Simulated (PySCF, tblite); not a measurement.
# C₄H₆GeO: geometry, infrared bands, NMR shifts and spin-spin couplings

Wanted: the infrared bands, NMR shifts and spin-spin couplings of C₄H₆GeO (`C#C[CH2][GeH2][CH]=O`), by calculation.

The runs use tblite 0.8.0 and PySCF 2.14.0, with density-fitted response routines of our own; the level of theory stands in each step. All values are computed, except where a source is named. Atoms are numbered from 0 throughout.

## Step 1: The starting structure

12 atoms, charge 0, multiplicity 1; geometry from: force field or distance geometry start.

Bonds of the start (Å): C0–C1 1.23, C1–C2 1.47, C2–Ge3 1.95, Ge3–C4 1.90, C4–O5 1.23, C0–H6 1.05, C2–H7 1.12, C2–H8 1.09, Ge3–H9 1.57, Ge3–H10 1.53, C4–H11 1.10.

## Step 2: Optimising the geometry with GFN2-xTB

The job: settings as JSON, then the geometry in Å.

```
{"job": {"kind": "relax", "xc": "GFN2-xTB", "basis": "xTB"}, "charge": 0, "multiplicity": 1}
C      2.623300    -0.619700    -0.388200
C      1.694000     0.136400    -0.128800
C      0.587900     1.050100     0.197600
Ge    -0.912600    -0.073500     0.729000
C     -1.924100    -0.568200    -0.798900
O     -3.051200    -0.120600    -0.978500
H      3.417100    -1.259600    -0.641900
H      0.333500     1.644700    -0.717600
H      0.890900     1.688200     1.031900
H     -0.412900    -1.350200     1.498500
H     -1.791300     0.729900     1.688800
H     -1.453400    -1.258300    -1.517900
```

On the command line:

```console
$ OMP_NUM_THREADS=1 python probes_run.py task.json out
```

The driver reads the jobs from task.json and runs them one after another.

Standard output:

```text
step      E/eV     max force
  0    -475.44625    2.900
  1    -475.40951    6.989
  2    -475.62178    1.792
  3    -475.63077    2.181
  4    -475.67034    0.457
  5    -475.68051    0.339
  6    -475.68970    0.425
  7    -475.69664    0.278
  8    -475.70012    0.141
  9    -475.70299    0.205
 10    -475.70526    0.210
 11    -475.70676    0.118
 12    -475.70759    0.079
 13    -475.70824    0.080
 14    -475.70892    0.114
 15    -475.70949    0.087
 16    -475.70989    0.078
 17    -475.71021    0.060
 18    -475.71057    0.074
 19    -475.71099    0.079
 20    -475.71144    0.078
 21    -475.71185    0.076
 22    -475.71223    0.053
 23    -475.71262    0.064
 24    -475.71299    0.057
 25    -475.71336    0.063
 26    -475.71372    0.060
 27    -475.71413    0.059
 28    -475.71461    0.077
 29    -475.71521    0.076
 30    -475.71586    0.091
 31    -475.71641    0.088
 32    -475.71679    0.072
 33    -475.71707    0.056
 34    -475.71741    0.065
 35    -475.71795    0.104
 36    -475.71867    0.119
 37    -475.71935    0.089
 38    -475.71979    0.045
 39    -475.72004    0.047
 40    -475.72031    0.057
 41    -475.72073    0.076
 42    -475.72123    0.079
 43    -475.72171    0.064
 44    -475.72216    0.067
 45    -475.72262    0.084
 46    -475.72312    0.080
 47    -475.72359    0.059
 48    -475.72398    0.064
 49    -475.72435    0.076
 50    -475.72482    0.077
 51    -475.72541    0.080
 52    -475.72594    0.052
 53    -475.72627    0.048
 54    -475.72644    0.035
 55    -475.72659    0.047
 56    -475.72677    0.043
 57    -475.72701    0.042
 58    -475.72729    0.050
 59    -475.72752    0.045
 60    -475.72790    0.049
 61    -475.72832    0.070
 62    -475.72878    0.077
 63    -475.72938    0.083
 64    -475.73047    0.103
 65    -475.73236    0.104
 66    -475.73471    0.134
 67    -475.73631    0.114
 68    -475.73661    0.147
 69    -475.73753    0.067
 70    -475.73776    0.063
 71    -475.73817    0.050
 72    -475.73832    0.049
 73    -475.73852    0.031
 74    -475.73860    0.039
 75    -475.73870    0.035
 76    -475.73880    0.031
 77    -475.73891    0.026
 78    -475.73896    0.016
 79    -475.73900    0.017
 80    -475.73904    0.017
 81    -475.73911    0.029
 82    -475.73923    0.034
 83    -475.73934    0.024
 84    -475.73941    0.019
 85    -475.73945    0.022
 86    -475.73947    0.013
 87    -475.73949    0.012
 88    -475.73951    0.014
 89    -475.73953    0.019
 90    -475.73955    0.027
 91    -475.73959    0.022
 92    -475.73962    0.014
 93    -475.73964    0.009
```

Relaxation path: (not every step is listed) (the energy doesn't fall at every step)

```
step  energy from step 0 (eV)  largest force (eV/Å)
   0                   0.0000                2.8999
   1                   0.0367                6.9889
   2                  -0.1755                1.7923
   3                  -0.1845                2.1807
   4                  -0.2241                0.4566
   5                  -0.2343                0.3390
   6                  -0.2434                0.4250
   7                  -0.2504                0.2777
   8                  -0.2539                0.1415
  16                  -0.2636                0.0784
  24                  -0.2667                0.0573
  32                  -0.2705                0.0717
  40                  -0.2741                0.0572
  48                  -0.2777                0.0635
  56                  -0.2805                0.0428
  64                  -0.2842                0.1029
  72                  -0.2921                0.0494
  80                  -0.2928                0.0166
  88                  -0.2933                0.0142
  89                  -0.2933                0.0192
  90                  -0.2933                0.0269
  91                  -0.2933                0.0224
  92                  -0.2934                0.0141
  93                  -0.2934                0.0095
```

Distances of close pairs at the start and the end, largest changes first:

```
   bond  before (Å)  after (Å)  change (Å)
 Ge3–C4       1.898      1.999      +0.101
 Ge3–H9       1.572      1.508      -0.064
 C2–Ge3       1.948      2.000      +0.052
  C1–C2       1.471      1.442      -0.029
  C0–C1       1.226      1.198      -0.028
  C4–O5       1.226      1.198      -0.028
  C2–H7       1.121      1.093      -0.027
Ge3–H10       1.529      1.506      -0.023
```

The final coordinates are the input of the step that follows.

## Step 3: Infrared spectrum with GFN2-xTB

The job: settings as JSON, then the geometry in Å.

```
{"job": {"kind": "ir", "xc": "GFN2-xTB", "basis": "xTB"}, "charge": 0, "multiplicity": 1}
C      2.408375    -0.612028    -0.728882
C      1.639054     0.145520    -0.210535
C      0.685924     1.033615     0.407590
Ge    -1.014502     0.070040     0.832677
C     -1.760220    -0.736029    -0.837357
O     -2.788885    -0.398920    -1.350243
H      3.107851    -1.251134    -1.178963
H      0.469636     1.866001    -0.267227
H      1.105949     1.442964     1.328939
H     -0.705509    -1.035469     1.810378
H     -2.007823     1.005766     1.469356
H     -1.138652    -1.531011    -1.301760
```

Standard output:

```text
mode    cm-1     km/mol
  1      39.3      2.45
  2      54.9      7.61
  3      94.6      1.14
  4     143.9      1.80
  5     242.4      8.53
  6     288.9      0.42
  7     332.1      4.41
  8     406.1     26.82
  9     496.1     10.48
 10     556.9     23.56
 11     580.5     83.97
 12     636.6    128.37
 13     640.7     47.38
 14     674.0     26.70
 15     764.8    123.60
 16     776.5    129.86
 17     820.6     87.64
 18     997.3     12.42
 19    1092.3      6.70
 20    1157.8     17.46
 21    1335.7     55.31
 22    1404.7      1.55
 23    1747.2    258.71
 24    1920.9    237.05
 25    1996.7    516.10
 26    2281.4     25.40
 27    2682.3    123.27
 28    2932.0     22.37
 29    2946.6     16.76
 30    3396.4      7.53
```

Which atoms move in the most intense modes:

```
cm⁻¹  km/mol                                 atoms
 637   128.4            H10 45 %, C4 25 %, H6 17 %
 765   123.6    H7 21 %, C2 21 %, H8 19 %, H9 11 %
 776   129.9  H11 29 %, H9 27 %, C4 20 %, H10 12 %
 821    87.6  H9 35 %, H10 29 %, H11 18 %, C4 12 %
1747   258.7                      C4 56 %, O5 43 %
1921   237.1                     H9 55 %, H10 43 %
1997   516.1                     H10 55 %, H9 43 %
2682   123.3                              H11 94 %
```

## Step 4: NMR shieldings: PBE0/pcSseg-1

Same as in step 3 but for these lines:

```diff
@@ -1,2 +1,2 @@
-{"job": {"kind": "ir", "xc": "GFN2-xTB", "basis": "xTB"}, "charge": 0, "multiplicity": 1}
+{"job": {"kind": "nmr", "xc": "PBE0", "basis": "pcSseg-1"}, "charge": 0, "multiplicity": 1}
 C      2.408375    -0.612028    -0.728882
```

With the program's defaults for keys left out, this is: GIAO PBE0/pcSseg-1 NMR shielding, non-relativistic, gas phase.

Standard output:

```text
coarse grid: 48152 points
cycle   1  E = -2307.2135267450  dE =  6.915e-02  |g| = 1.138e+00  |ddm| = 3.435e+00
cycle   2  E = -2306.7369500819  dE =  4.766e-01  |g| = 1.897e+00  |ddm| = 2.070e+00
cycle   3  E = -2307.3501917344  dE = -6.132e-01  |g| = 4.050e-01  |ddm| = 1.656e+00
cycle   4  E = -2307.3791505717  dE = -2.896e-02  |g| = 9.386e-02  |ddm| = 2.715e-01
cycle   5  E = -2307.3801426766  dE = -9.921e-04  |g| = 3.254e-02  |ddm| = 7.682e-02
cycle   6  E = -2307.3803165478  dE = -1.739e-04  |g| = 1.617e-02  |ddm| = 3.074e-02
cycle   7  E = -2307.3803797424  dE = -6.319e-05  |g| = 3.433e-03  |ddm| = 1.345e-02
cycle   8  E = -2307.3803821711  dE = -2.429e-06  |g| = 8.512e-04  |ddm| = 2.985e-03
final grid: 101312 points
cycle   9  E = -2307.3804021015  dE =  2.572e-07  |g| = 1.534e-03  |ddm| = 2.627e-03
cycle  10  E = -2307.3804007268  dE =  1.375e-06  |g| = 3.138e-03  |ddm| = 2.842e-03
cycle  11  E = -2307.3804025550  dE = -1.828e-06  |g| = 1.951e-04  |ddm| = 1.838e-03
cycle  12  E = -2307.3804025652  dE = -1.016e-08  |g| = 3.149e-05  |ddm| = 2.042e-04
cycle  13  E = -2307.3804025653  dE = -1.410e-10  |g| = 1.358e-05  |ddm| = 2.639e-05
converged SCF energy = -2307.3804025653

GIAO shielding tensors (ppm)
atom      isotropic    diamagn.    paramagn.     s11        s22        s33       span
  0 C      111.370     257.445    -146.075     36.659     45.062    252.389    215.730
  1 C      101.543     262.086    -160.544     -0.517      9.224    295.920    296.437
  2 C      183.927     250.954     -67.028    174.395    178.093    199.292     24.898
  3 Ge    1527.729    2754.985   -1227.256   1483.071   1501.671   1598.444    115.373
  4 C      -50.796     251.723    -302.519   -160.435    -85.071     93.117    253.552
  5 O     -595.625     396.984    -992.609  -1636.180   -541.899    391.205   2027.385
  6 H       30.145      34.054      -3.909     24.912     25.057     40.465     15.554
  7 H       29.516      28.730       0.786     24.005     28.140     36.402     12.397
  8 H       29.669      27.689       1.980     24.098     28.164     36.744     12.646
  9 H       27.209      28.616      -1.407     21.266     22.938     37.422     16.156
 10 H       27.802      28.608      -0.807     21.872     22.305     39.227     17.355
 11 H       19.166      29.133      -9.967     12.874     18.896     25.727     12.853
```

Run time: 25 s. Hardware: 1 thread of Arm Neoverse V1, shared host; peak memory 0.81 GiB.

The references, computed at this level on geometries of the same kind, shield at (ppm): 1H TMS 31.72, 13C TMS 186.9, 17O H2O 336.1, 73Ge GeMe4 1331. Their shielding less the atom's gives the shift. The references are single molecules in the gas phase, so shifts against H2O, NH3, PH3, H3PO4 or CFCl3 are not on the usual liquid scales and can be off by tens of ppm. Atoms listed in one row are averaged.

```
  atoms                                     environment  σ (ppm)  δ (ppm)
     C4                                 carbonyl carbon    -50.8    237.7
     C1                                   alkyne carbon    101.5     85.4
     C0                          terminal alkyne carbon    111.4     75.6
     C2                propargylic sp3 CH2 bonded to Ge    183.9      3.0
    H11                   hydrogen on a carbonyl carbon    19.17    12.55
H9, H10           hydrogen on a germanium bonded to 2 C    27.51     4.21
 H7, H8  hydrogen on a propargylic sp3 CH2 bonded to Ge    29.59     2.12
     H6            hydrogen on a terminal alkyne carbon    30.14     1.57
    Ge3                    germanium bonded to 2 C, 2 H     1528     -197
     O5                                 carbonyl oxygen   -595.6    931.7
```

The run also stored atomic charges by several schemes (e):

```
atoms  Mulliken    IAO  Hirshfeld  ESP fit
   C0     -0.36  -0.27      -0.13    -0.54
   C1      0.16  -0.03      -0.05     0.10
   C2     -0.43  -0.51      -0.13    -0.26
  Ge3      0.41   0.59       0.34     0.33
   C4      0.00   0.05       0.06     0.35
   O5     -0.32  -0.34      -0.21    -0.41
```

Mayer bond orders: C0–C1 2.54, C1–C2 1.06, C2–Ge3 0.91, Ge3–C4 0.83, C4–O5 1.97.

The fields below are evaluated on a grid from the run's orbitals.

Frontier orbitals at PBE0/pcSseg-1, with the share of their density that lies nearest to each atom:

```
orbital  energy (eV)                      lies on
   HOMO        -6.97  O5 47 %; H11 13 %; Ge3 12 %
   LUMO        -1.51    C4 42 %; O5 31 %; H11 8 %
```

ELF in a plane through or near 7 of the atoms.

Ten even steps from ' ' (0.00) to '@' (1.00):
```
                                                        
                                                        
                                                        
                    ==**==          ....                
                  ++@@@@@@--      ==%%@@##..            
                  ##@@@@@@**..  ::%%@@@@@@@@..          
                  --@@@@@@**==::==%%@@@@@@@@==          
            ..::::--++--..##%%==..--@@@@@@%%::          
          ::==++****%%##--%%%%::--::==**++::            
        ..==**####::::%%******..::..--::                
        ..==**##%%++::**--....==**%%##::                
        ::**##::::%%%%**::    --%%##**==--==::          
        **@@@@**--####++..    --**++::##**++--..        
      ..%%@@@@@@**++++::    ++@@@@%%==****++--          
        ++@@@@##--::::    ..%%@@@@@@--::====::          
          ....            ..##@@@@##    ....            
                            ..++**::                    
                                                        
                                                        
                                                        
```
The map spans 11.6 Å across and 9.3 Å up, centred on the molecule. Atoms in the plane (x, y in Å): C0 (-2.5, -0.8), C1 (-1.7, 0.1), C2 (-0.6, 1.1), C4 (1.7, -1.2), H8 (-1.0, 2.0), H10 (2.1, 1.6), H11 (1.0, -2.1).

On the surface of density 0.002 e/bohr³ the electrostatic potential runs from -1.40 V near O5 to 1.37 V near H6.

## Step 5: J couplings: B3LYP/pcSseg-1+pcJ-1

Same as in step 4 but for these lines:

```diff
@@ -1,2 +1,2 @@
-{"job": {"kind": "nmr", "xc": "PBE0", "basis": "pcSseg-1"}, "charge": 0, "multiplicity": 1}
+{"job": {"kind": "j", "xc": "B3LYP", "basis": "pcJ-1"}, "charge": 0, "multiplicity": 1}
 C      2.408375    -0.612028    -0.728882
```

Level: B3LYP/pcJ-1 Ge:pcSseg-1 indirect spin-spin coupling, non-relativistic, gas phase.

Standard output:

```text
coarse grid: 48152 points
cycle   1  E = -2307.8182395134  dE =  4.267e-02  |g| = 1.232e+00  |ddm| = 3.297e+00
cycle   2  E = -2307.1509314791  dE =  6.673e-01  |g| = 2.186e+00  |ddm| = 2.432e+00
cycle   3  E = -2307.9643072481  dE = -8.134e-01  |g| = 5.008e-01  |ddm| = 2.078e+00
cycle   4  E = -2308.0078682732  dE = -4.356e-02  |g| = 1.153e-01  |ddm| = 3.262e-01
cycle   5  E = -2308.0093367118  dE = -1.468e-03  |g| = 4.592e-02  |ddm| = 1.015e-01
cycle   6  E = -2308.0096884428  dE = -3.517e-04  |g| = 2.306e-02  |ddm| = 4.118e-02
cycle   7  E = -2308.0098172401  dE = -1.288e-04  |g| = 4.569e-03  |ddm| = 1.875e-02
cycle   8  E = -2308.0098214825  dE = -4.242e-06  |g| = 1.128e-03  |ddm| = 3.668e-03
final grid: 101312 points
cycle   9  E = -2308.0098096771  dE =  5.278e-07  |g| = 2.100e-03  |ddm| = 3.155e-03
cycle  10  E = -2308.0098067027  dE =  2.974e-06  |g| = 4.577e-03  |ddm| = 4.182e-03
cycle  11  E = -2308.0098105041  dE = -3.801e-06  |g| = 3.515e-04  |ddm| = 2.726e-03
cycle  12  E = -2308.0098105363  dE = -3.218e-08  |g| = 4.443e-05  |ddm| = 3.216e-04
cycle  13  E = -2308.0098105366  dE = -3.301e-10  |g| = 1.673e-05  |ddm| = 3.404e-05
converged SCF energy = -2308.0098105366

Indirect spin-spin couplings (Hz)
  i      j    bonds     total        FC       PSO       DSO        SD
  0 C    1 C    1    199.104   191.298     7.680     0.126         -
  0 C    2 C    2     13.172    13.543    -0.260    -0.111         -
  0 C    6 H    1    263.866   264.485    -1.085     0.467         -
  0 C    7 H    3      4.983     4.672     0.689    -0.378         -
  0 C    8 H    3      5.275     4.953     0.710    -0.388         -
  0 C    9 H    4     -0.238    -0.179     0.015    -0.073         -
  0 C   10 H    4      0.949     1.251     0.287    -0.589         -
  1 C    2 C    1     73.032    74.734    -1.982     0.281         -
  1 C    4 C    3      0.183     0.192    -0.052     0.043         -
  1 C    6 H    2     52.609    47.858     5.908    -1.157         -
  1 C    7 H    2    -11.154   -11.183    -0.004     0.033         -
  1 C    8 H    2    -11.316   -11.342     0.004     0.022         -
  1 C    9 H    3      0.626     0.631    -0.003    -0.002         -
  1 C   10 H    3      6.837     7.318     0.248    -0.730         -
  2 C    4 C    2      2.740     2.917    -0.143    -0.034         -
  2 C    5 O    3     -0.451    -0.643     0.148     0.044         -
  2 C    6 H    3      3.909     3.740     0.590    -0.422         -
  2 C    7 H    1    143.571   141.262     1.154     1.155         -
  2 C    8 H    1    144.586   142.287     1.152     1.147         -
  2 C    9 H    2      4.468     4.901     0.077    -0.510         -
  2 C   10 H    2      9.010     9.506     0.063    -0.559         -
  2 C   11 H    3     -0.170    -0.091     0.016    -0.094         -
  4 C    5 O    1     41.855    15.493    26.434    -0.071         -
  4 C    7 H    3      0.039     0.052    -0.029     0.016         -
  4 C    8 H    3      5.531     5.826     0.241    -0.535         -
  4 C    9 H    2     12.215    12.730    -0.086    -0.429         -
  4 C   10 H    2      7.032     7.610    -0.014    -0.564         -
  4 C   11 H    1    173.237   173.401    -1.440     1.276         -
  5 O    9 H    3     -2.140    -2.585     0.092     0.354         -
  5 O   10 H    3     -0.399    -0.414    -0.036     0.051         -
  5 O   11 H    2     -0.699    -5.174     4.136     0.339         -
  6 H    7 H    4     -3.992    -4.079     1.530    -1.442         -
  6 H    8 H    4     -4.039    -4.127     1.545    -1.457         -
  6 H   10 H    5     -1.680    -0.747     0.900    -1.833         -
  7 H    8 H    2    -16.525   -17.573     2.631    -1.583         -
  7 H    9 H    3      7.280     9.504     1.638    -3.862         -
  7 H   10 H    3     -0.499     0.030     0.197    -0.726         -
  8 H    9 H    3      1.217     1.657     0.181    -0.621         -
  8 H   10 H    3     -0.739    -0.193     0.218    -0.765         -
  8 H   11 H    4      0.247     0.810     1.072    -1.635         -
  9 H   10 H    2     11.185    14.520     1.069    -4.405         -
  9 H   11 H    3     -1.493    -1.151     0.190    -0.533         -
 10 H   11 H    3      8.830    10.956     1.596    -3.722         -
```

It took 47 s on 1 thread of Arm Neoverse V1, shared host; peak memory 0.98 GiB.

Couplings of 1 Hz or more, nine at most for each number of bonds, with means over like pairs (isotopes 13C, 1H, 17O):

```
  pair  bonds  J (Hz)  Fermi contact (Hz)
 C0–H6      1   263.9               264.5
 C0–C1      1   199.1               191.3
C4–H11      1   173.2               173.4
 C2–H7      1   144.1               141.8
 C1–C2      1    73.0                74.7
 C4–O5      1    41.9                15.5
 C1–H6      2    52.6                47.9
 H7–H8      2   -16.5               -17.6
 C0–C2      2    13.2                13.5
 C1–H7      2   -11.2               -11.3
H9–H10      2    11.2                14.5
 C4–H9      2     9.6                10.2
 C2–H9      2     6.7                 7.2
 C2–C4      2     2.7                 2.9
 C0–H7      3     5.1                 4.8
 C2–H6      3     3.9                 3.7
 C1–H9      3     3.7                 4.0
H9–H11      3     3.7                 4.9
 H7–H9      3     3.3                 4.7
 C4–H7      3     2.8                 2.9
 O5–H9      3    -1.3                -1.5
 H6–H7      4    -4.0                -4.1
```

The spin-dipole term was not solved, so all couplings lack that part.

The response was solved for the nuclei of C, H alone, so couplings that need other nuclei can be missing.

Quadrupole couplings from the field gradients of the same density:

```
atom  isotope  eQq/h (MHz)     η
 Ge3     73Ge         21.0  1.00
  O5      17O         12.8  0.69
```

Joined with the shifts from before (PBE0/pcSseg-1, unscaled), the couplings predict the line list below for 600 MHz.

1H NMR δ 12.55 (t, J = 3.7 Hz, 1H), 4.21 (dt, J = 3.7, 2.4 Hz, 2H), 2.12 (dt, J = 4.0, 2.4 Hz, 2H), 1.57 (t, J = 4.0 Hz, 1H). The letters are first-order; like nuclei with unlike couplings give more lines.

## Step 6: Summary of results

```
                                                              quantity                        value
                             strongest single infrared mode (GFN2-xTB)        1997 cm⁻¹, 516 km/mol
                                          zero-point energy (GFN2-xTB)                47.8 kcal/mol
                                13C shifts against TMS (PBE0/pcSseg-1)   237.7, 85.4, 75.6, 3.0 ppm
1H shifts against TMS (PBE0/pcSseg-1, means over atoms taken as alike)  12.55, 4.21, 2.12, 1.57 ppm
                             73Ge shifts against GeMe4 (PBE0/pcSseg-1)                     -197 ppm
                                17O shifts against H2O (PBE0/pcSseg-1)                    931.7 ppm
                                 surface potential, least and greatest           -1.40 V and 1.37 V
                  largest coupling of the table (B3LYP/pcSseg-1+pcJ-1)      1J(C,H) C0–H6, 263.9 Hz
```

What this shows: Relaxing lowered the energy by 0.293 eV in 93 steps; the close pair that moved most is Ge3–C4, from 1.898 to 1.999 Å. All 30 modes are real, so the xTB geometry is a minimum. The strongest single mode, at 1997 cm⁻¹, moves mainly H10 and H9. Unscaled tight-binding wavenumbers are off by several per cent, some by more. Its intensities can rank the bands wrongly. At PBE0/pcSseg-1: The widest tensor belongs to O5: span 2027 ppm, with a paramagnetic part of -993 ppm. At PBE0/pcSseg-1, counted by nearest atom on the grid, the HOMO lies on O5 47 %; H11 13 %, the LUMO on C4 42 %; O5 31 %. Of the pairs tabulated at B3LYP/pcSseg-1+pcJ-1, C0–H6 couples most strongly (263.9 Hz; Fermi contact 264.5 Hz). Couplings across rotatable bonds belong to this one conformer; where others are populated, the observed values are averages, and the simulated multiplets take (2 J gauche + J anti)/3 across rotating chain bonds. Spin-orbit coupling is left out, which matters for shieldings and couplings at and beside the heavy atoms.
